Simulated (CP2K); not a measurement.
# PM3 run of BGeH4O2 (SMILES O[B](O)[GeH2])

Aim: the energy change on altering one bond length of BGeH4O2 at PM3, from 2 runs. 

The calculation is run with CP2K 2026.2.

1 further run of the same task is left out (set aside as unsound or not needed).

## 1. The structure to begin with

BGeH4O2: 8 atoms, total charge 0, spin state doublet. As SMILES, `O[B](O)[GeH2]`. The shape comes from GFN2-xTB, which is rough for such elements, and wasn't checked as a minimum. This is one conformer, not always the lowest.

Bond lengths: O1–B2 1.345 Å, B2–O3 1.345 Å, B2–Ge4 2.040 Å, O1–H5 0.961 Å, O3–H6 0.961 Å, Ge4–H7 1.536 Å, Ge4–H8 1.537 Å. Angles: O1–B2–O3 126.1°, O1–B2–Ge4 116.6°, O3–B2–Ge4 117.1°, B2–O1–H5 119.5°, B2–O3–H6 119.5°, B2–Ge4–H7 108.9°, B2–Ge4–H8 109.1°, H7–Ge4–H8 97.7°.

## 2. The energy at PM3

Contents of calc.inp:

```
&GLOBAL
  PROJECT_NAME calc
  RUN_TYPE ENERGY
  PRINT_LEVEL MEDIUM
&END GLOBAL

&FORCE_EVAL
  METHOD QS
  &DFT
    MULTIPLICITY 2
    SPIN_POLARIZED T
    &QS
      METHOD PM3
      EPS_DEFAULT 1.0E-10
      &SE
        &COULOMB
          CUTOFF [angstrom] 50
          RC_RANGE [angstrom] 0
        &END COULOMB
        &EXCHANGE
          CUTOFF [angstrom] 50
          RC_RANGE [angstrom] 0
        &END EXCHANGE
      &END SE
    &END QS
    &POISSON
      PERIODIC NONE
      POISSON_SOLVER ANALYTIC
    &END POISSON
    &SCF
      SCF_GUESS ATOMIC
      EPS_SCF 1.0E-06
      MAX_SCF 80
      &DIAGONALIZATION
        ALGORITHM STANDARD
      &END DIAGONALIZATION
      &MIXING
        METHOD DIRECT_P_MIXING
        ALPHA 0.4
      &END MIXING
    &END SCF
    &PRINT
      &MOMENTS
        PERIODIC F
        REFERENCE COM
        MAX_MOMENT 1
      &END MOMENTS
      &MO ON
        ENERGIES T
        OCCUPATION_NUMBERS T
        NDIGITS 6
        &EACH
          QS_SCF 0
        &END EACH
        ADD_LAST NUMERIC
      &END MO
      &HIRSHFELD OFF
      &END HIRSHFELD
    &END PRINT
  &END DFT
  &SUBSYS
    &CELL
      ABC 20 20.6 17.5
      PERIODIC NONE
    &END CELL
    &COORD
      O     -0.253620     1.358820    -0.673000
      B      0.169570     0.342860     0.100190
      O      1.362130     0.258980     0.716460
      Ge    -1.168150    -1.155420     0.454260
      H      0.329140     2.105900    -0.833000
      H      2.004140     0.964660     0.603520
      H     -2.015000    -1.373680    -0.808930
      H     -0.428200    -2.502120     0.440500
    &END COORD
    &TOPOLOGY
      &CENTER_COORDINATES
      &END CENTER_COORDINATES
    &END TOPOLOGY
  &END SUBSYS
&END FORCE_EVAL
```

Run with:

```
$ OMP_NUM_THREADS=1 cp2k.psmp -i calc.inp > calc.out 2>&1
```

Standard output:

```text
CP2K| version string:                                       CP2K version 2026.2
[...]
 GLOBAL| Method name                                                        CP2K
[...]
 GLOBAL| Run type                                                         ENERGY
[...]
                             - Atoms:                                          8
[...]
                             - Spherical basis functions:                     20
[...]
 Number of electrons:                                                         12
[...]
     1 P_Mix/Diag. 0.40E+00    0.0     0.34766890       -24.3771026376 -2.44E+01
[...]
    21 DIIS/Diag.  0.36E-06    0.0     0.00000095       -29.2436879182 -6.49E-12
  *** SCF run converged in    21 steps ***
  Core-core repulsion energy [eV]:                           1219.66181801133439
  Core Hamiltonian energy [eV]:                             -1287.98362912280800
  Two-electron integral energy [eV]:                        -1454.87881242586104
  Electronic energy [eV]:                                   -2015.42303533573886
  Total energy [eV]:                                         -795.76121732440413
  Atomic reference energy [eV]:                               791.07159658080604
  Heat of formation [kcal/mol]:                              -108.14523203953455
[...]
 SE_DIPOLE| Moment [Debye]         -1.75818683      -2.32903918       0.15603672
 SE_DIPOLE| Derivative [a.u.]       0.00000000       0.00000000       0.00000000
 ENERGY| Total FORCE_EVAL ( QS ) energy [hartree]            -29.243687918234038
[...]
```

Wall time 0.3 s (1 thread of Arm Neoverse V1, shared host).

## 3. The distorted shape

Contents of mol.inp:

```
&FORCE_EVAL
  METHOD Quickstep
  &DFT
    MULTIPLICITY 2
    UNRESTRICTED_KOHN_SHAM T
    &QS
      METHOD PM3
      EPS_DEFAULT 1.0E-10
      &SE
        &COULOMB
          CUTOFF [angstrom] 50
          RC_RANGE [angstrom] 0
        &END COULOMB
        &EXCHANGE
          CUTOFF [angstrom] 50
          RC_RANGE [angstrom] 0
        &END EXCHANGE
      &END SE
    &END QS
    &POISSON
      PERIODIC NONE
      POISSON_SOLVER ANALYTIC
    &END POISSON
    &SCF
      SCF_GUESS ATOMIC
      EPS_SCF 1.0E-06
      MAX_SCF 80
      &DIAGONALIZATION
        ALGORITHM STANDARD
      &END DIAGONALIZATION
      &MIXING
        METHOD DIRECT_P_MIXING
        ALPHA 0.4
      &END MIXING
    &END SCF
    &PRINT
      &MOMENTS
        PERIODIC F
        REFERENCE COM
        MAX_MOMENT 1
      &END MOMENTS
      &MO ON
        ENERGIES T
        OCCUPATION_NUMBERS T
        NDIGITS 6
        &EACH
          QS_SCF 0
        &END EACH
        ADD_LAST NUMERIC
      &END MO
      &HIRSHFELD OFF
      &END HIRSHFELD
    &END PRINT
  &END DFT
  &SUBSYS
    &CELL
      ABC 19.9 20.6 17.5
      PERIODIC NONE
    &END CELL
    &COORD
      O     -0.134364     1.350432    -0.611373
      B      0.288826     0.334472     0.161817
      O      1.362130     0.258980     0.716460
      Ge    -1.048894    -1.163808     0.515887
      H      0.448396     2.097512    -0.771373
      H      2.004140     0.964660     0.603520
      H     -1.895744    -1.382068    -0.747303
      H     -0.308944    -2.510508     0.502127
    &END COORD
    &TOPOLOGY
      &CENTER_COORDINATES
      &END CENTER_COORDINATES
    &END TOPOLOGY
  &END SUBSYS
&END FORCE_EVAL

&GLOBAL
  PROJECT mol
  RUN_TYPE ENERGY
  PRINT_LEVEL MEDIUM
&END GLOBAL
```

Run with:

```
$ OMP_NUM_THREADS=1 cp2k.psmp -i mol.inp > mol.out 2>&1
```

Standard output:

```text
CP2K| version string:                                       CP2K version 2026.2
[...]
 GLOBAL| Method name                                                        CP2K
[...]
 GLOBAL| Run type                                                         ENERGY
[...]
                             - Atoms:                                          8
[...]
                             - Spherical basis functions:                     20
[...]
 Number of electrons:                                                         12
[...]
     1 P_Mix/Diag. 0.40E+00    0.0     0.34721282       -24.2287288934 -2.42E+01
[...]
    22 DIIS/Diag.  0.18E-06    0.0     0.00000099       -29.2263308051 -8.78E-12
  *** SCF run converged in    22 steps ***
  Core-core repulsion energy [eV]:                           1247.97394486062649
  Core Hamiltonian energy [eV]:                             -1287.59124481884874
  Two-electron integral energy [eV]:                        -1511.34321259382614
  Electronic energy [eV]:                                   -2043.26285111576180
  Total energy [eV]:                                         -795.28890625513520
  Atomic reference energy [eV]:                               791.07159658080604
  Heat of formation [kcal/mol]:                               -97.25347917217185
[...]
 SE_DIPOLE| Moment [Debye]         -2.28292199      -2.14150963      -0.19980558
 SE_DIPOLE| Derivative [a.u.]       0.00000000       0.00000000       0.00000000
 ENERGY| Total FORCE_EVAL ( QS ) energy [hartree]            -29.226330805058218
[...]
```

Wall time 0.31 s (1 thread of Arm Neoverse V1, shared host).

## 4. Outcome

Level: PM3.

| quantity | value |
| --- | --- |
| first shape: total energy | -29.24369 Eh |
| first shape: dipole moment | 2.92 D |
| first shape: HOMO energy (highest over α and β) | -9.87 eV |
| first shape: heat of formation | -108.1 kcal/mol |
| distorted shape: total energy | -29.22633 Eh |
| distorted shape: dipole moment | 3.14 D |
| distorted shape: HOMO energy (highest over α and β) | -9.84 eV |
| distorted shape: heat of formation | -97.3 kcal/mol |
| energy change with the B2–O3 bond shortened from 1.345 to 1.210 Å | 0.472 eV |

**Reading.** With the B2–O3 bond shortened from 1.345 to 1.210 Å the energy rises by 0.47 eV (45.6 kJ/mol). The first shape isn't relaxed at this level, so the change isn't measured from a minimum.
